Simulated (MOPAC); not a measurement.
**PM7 run of AgSi2NH6 (SMILES [SiH3][N]([SiH3])[Ag])**

Aim: the vertical ionisation energy of AgSi2NH6 at PM7, from 2 runs. 

The calculation is run with MOPAC 23.2.5.

**1. The system as given**

AgSi2NH6: 10 atoms, total charge 0, spin state singlet. SMILES: `[SiH3][N]([SiH3])[Ag]`. Geometry: optimised at PM7.

Bond lengths: Si1–N2 1.775 Å, N2–Si3 1.775 Å, N2–Ag4 2.035 Å, Si1–H5 1.463 Å, Si1–H6 1.465 Å, Si1–H7 1.459 Å, Si3–H8 1.463 Å, Si3–H9 1.459 Å, Si3–H10 1.465 Å. Some angles: Si1–N2–Si3 120.3°, Si1–N2–Ag4 115.4°, Si3–N2–Ag4 115.4°, N2–Si1–H5 106.2°, N2–Si1–H6 115.1°, N2–Si1–H7 113.3°, N2–Si3–H8 106.2°, N2–Si3–H9 113.3°, N2–Si3–H10 115.1°, H5–Si1–H6 106.8°.

**2. The harmonic vibrations at PM7**

The input, input.mop:

```
FORCE THERMO PM7 AUX(PRECISION=6) T=10M THREADS=1
job AgH6NSi2

Si    -0.135243 +1     1.337802 +1    -0.792442 +1
N     -0.463380 +1    -0.336553 +1    -0.302722 +1
Si     0.575981 +1    -1.140091 +1     0.891019 +1
Ag    -2.428760 +1    -0.859941 +1    -0.242777 +1
H     -0.868145 +1     1.549293 +1    -2.040797 +1
H     -0.597280 +1     2.361534 +1     0.147800 +1
H      1.279611 +1     1.603334 +1    -1.031428 +1
H      0.315157 +1    -2.573681 +1     0.760427 +1
H      1.998938 +1    -0.902889 +1     0.671105 +1
H      0.306486 +1    -0.786678 +1     2.286739 +1
```

The run is started by

```
$ mopac input.mop
```

input.out:

```text
MOPAC v23.2.5
PM7 CALCULATION RESULTS
[...]
           Empirical Formula: H6 N Si2 Ag  =    10 atoms
      MOLECULAR POINT GROUP   :   Cs
[...]
 DIPOLE           X         Y         Z       TOTAL
 POINT-CHG.     1.546    -2.694     2.187     3.799
 HYBRID         0.354    -0.617     0.468     0.851
 SUM            1.900    -3.311     2.655     4.650
          GRADIENT NORM =   0.00541
[...]
          ZERO POINT ENERGY      35.346 KCAL/MOL
[...]
 FREQUENCY           137.65         Si 1 -- H  6         +13.8% (208.9%)      2.9%
[...]
 FREQUENCY           139.13         Si 1 -- Si 3         +13.5% (264.4%)      0.0%
[...]
 FREQUENCY          2294.06         Si 1 -- H  5         +34.1% ( 58.9%)     99.1%
[...]
 FREQUENCY          2294.36         Si 1 -- H  5         +37.1% ( 61.4%)     99.3%
[...]
 FREQUENCY          2305.28         Si 1 -- H  7         +37.1% ( 60.4%)     99.7%
[...]
 FREQUENCY          2305.78         Si 3 -- H  9         +34.6% ( 58.3%)     99.6%
[...]
   TEMP. (K)   PARTITION FUNCTION   H.O.F.    ENTHALPY  HEAT CAPACITY ENTROPY
                                   KCAL/MOL   CAL/MOLE    CAL/K/MOL  CAL/K/MOL
 298.00  VIB.     0.3433D+02                  2755.3195    18.6743    16.2730
         ROT.     0.4072D+06                   888.2803     2.9808    28.6496
         INT.     0.1398D+08                  3643.5998    21.6551    44.9226
         TRA.     0.2415D+28                  1480.4672     4.9680    41.5349
         TOT.                       42.326    5124.0670    26.6231    86.4575
 200.00  VIB.     0.7510D+01                  1220.0331    12.5726    10.1069
         ROT.     0.2239D+06                   596.1613     2.9808    27.4609
[...]
           FORCE CONSTANT IN CARTESIAN COORDINATES (Millidynes/A)
    ATOM   CHEMICAL       X               Y               Z
   NUMBER   SYMBOL  FORCE CONSTANT  FORCE CONSTANT  FORCE CONSTANT
      1      Si        5.466927        5.002805        4.659962
      2       N        5.491280        4.069002        1.045888
      3      Si        5.046365        5.423366        4.659962
      4      Ag        0.513103        1.149608        0.478763
      5       H        0.571691        2.577832        0.496501
      6       H        0.811442        0.361558        2.448988
      7       H        0.763060        1.502476        1.388159
      8       H        2.681156        0.468369        0.496499
      9       H        0.690808        1.574728        1.388159
     10       H        0.307198        0.865801        2.448990
[...]
 * JOB ENDED NORMALLY *
[...]
```

It took 0.16 s on 1 thread of Intel Xeon 6975P-C (Granite Rapids), shared host.

**3. The doublet cation: the energy at PM7**

The input, mol.mop:

```
DISP CHARGE=1 UHF 1SCF PM7 THREADS=1 AUX(PRECISION=6)
AgH6NSi2

Si -0.135243 1 1.337802 1 -0.792442 1
N -0.463380 1 -0.336553 1 -0.302722 1
Si 0.575981 1 -1.140091 1 0.891019 1
Ag -2.428760 1 -0.859941 1 -0.242777 1
H -0.868145 1 1.549293 1 -2.040797 1
H -0.597280 1 2.361534 1 0.147800 1
H 1.279611 1 1.603334 1 -1.031428 1
H 0.315157 1 -2.573681 1 0.760427 1
H 1.998938 1 -0.902889 1 0.671105 1
H 0.306486 1 -0.786678 1 2.286739 1
```

The run is started by

```
$ mopac mol.mop
```

mol.out:

```text
MOPAC v23.2.5
PM7 CALCULATION RESULTS
[...]
           Empirical Formula: H6 N Si2 Ag  =    10 atoms
      MOLECULAR POINT GROUP   :   Cs
[...]
     SCF FIELD WAS ACHIEVED
[...]
                              SUM =        216.95217 KCAL/MOL = FINAL HEAT OF FORMATION
          TOTAL ENERGY            =      -1005.15243 EV
          ELECTRONIC ENERGY       =      -2714.99384 EV
          CORE-CORE REPULSION     =       1709.84141 EV
          COSMO AREA              =        149.97 SQUARE ANGSTROMS
          COSMO VOLUME            =        148.49 CUBIC ANGSTROMS
          IONIZATION POTENTIAL    =         15.451915 EV
          ALPHA SOMO LUMO (EV)    =        -15.863 -5.487
          BETA  SOMO LUMO (EV)    =        -15.452 -6.862
          NO. OF ALPHA ELECTRONS  =         15
          NO. OF BETA  ELECTRONS  =         14
          MOLECULAR WEIGHT        =        184.0931         POINT GROUP:  Cs
[...]
                             CARTESIAN COORDINATES
   1   Si       -0.135243000     1.337802000    -0.792442000
   2    N       -0.463380000    -0.336553000    -0.302722000
   3   Si        0.575981000    -1.140091000     0.891019000
   4   Ag       -2.428760000    -0.859941000    -0.242777000
   5    H       -0.868145000     1.549293000    -2.040797000
   6    H       -0.597280000     2.361534000     0.147800000
   7    H        1.279611000     1.603334000    -1.031428000
   8    H        0.315157000    -2.573681000     0.760427000
   9    H        1.998938000    -0.902889000     0.671105000
  10    H        0.306486000    -0.786678000     2.286739000
           Empirical Formula: H6 N Si2 Ag  =    10 atoms
[...]
              NET ATOMIC CHARGES AND DIPOLE CONTRIBUTIONS
  ATOM NO.   TYPE          CHARGE      No. of ELECS.   s-Pop       p-Pop       d-Pop
    1         Si           0.156477        3.8435     0.91074     2.76201     0.17078
    2          N          -0.390208        5.3902     1.62439     3.76582
    3         Si           0.156479        3.8435     0.91074     2.76200     0.17078
    4         Ag           0.681771       10.3182     0.33953     0.03133     9.94736
    5          H           0.065715        0.9343     0.93428
    6          H           0.077238        0.9228     0.92276
    7          H           0.054787        0.9452     0.94521
    8          H           0.065712        0.9343     0.93429
    9          H           0.054790        0.9452     0.94521
   10          H           0.077238        0.9228     0.92276
 DIPOLE           X         Y         Z       TOTAL
 POINT-CHG.     0.445     0.774     0.951     1.305
 HYBRID        -0.574    -0.266    -0.149     0.649
 SUM           -0.129     0.508     0.803     0.959
[...]
                    (S**2)  =    0.763979
[...]
 * JOB ENDED NORMALLY *
[...]
```

Run time: 0.04 s. Hardware: 1 thread of Intel Xeon 6975P-C (Granite Rapids), shared host.

**4. What came out**

Level: PM7.

```
                                          quantity           value
                     run 2, PM7: heat of formation   42.3 kcal/mol
            run 2, PM7: lowest harmonic wavenumber        138 cm⁻¹
           run 2, PM7: highest harmonic wavenumber       2306 cm⁻¹
                     run 2, PM7: zero-point energy    147.9 kJ/mol
                      doublet cation: total energy    -36.93867 Eh
        doublet cation: HOMO energy (over α and β)       -15.45 eV
        doublet cation: LUMO energy (over α and β)        -6.86 eV
                 doublet cation: dispersion energy    -0.51 kJ/mol
                 doublet cation: heat of formation  217.0 kcal/mol
                              doublet cation: ⟨S²⟩           0.764
vertical ionisation energy (to the doublet cation)        7.573 eV
```

In words: The vertical ionisation energy comes to 7.57 eV (175 kcal/mol). All 24 modes (run 2, PM7) are real, so the shape is a minimum at this level.
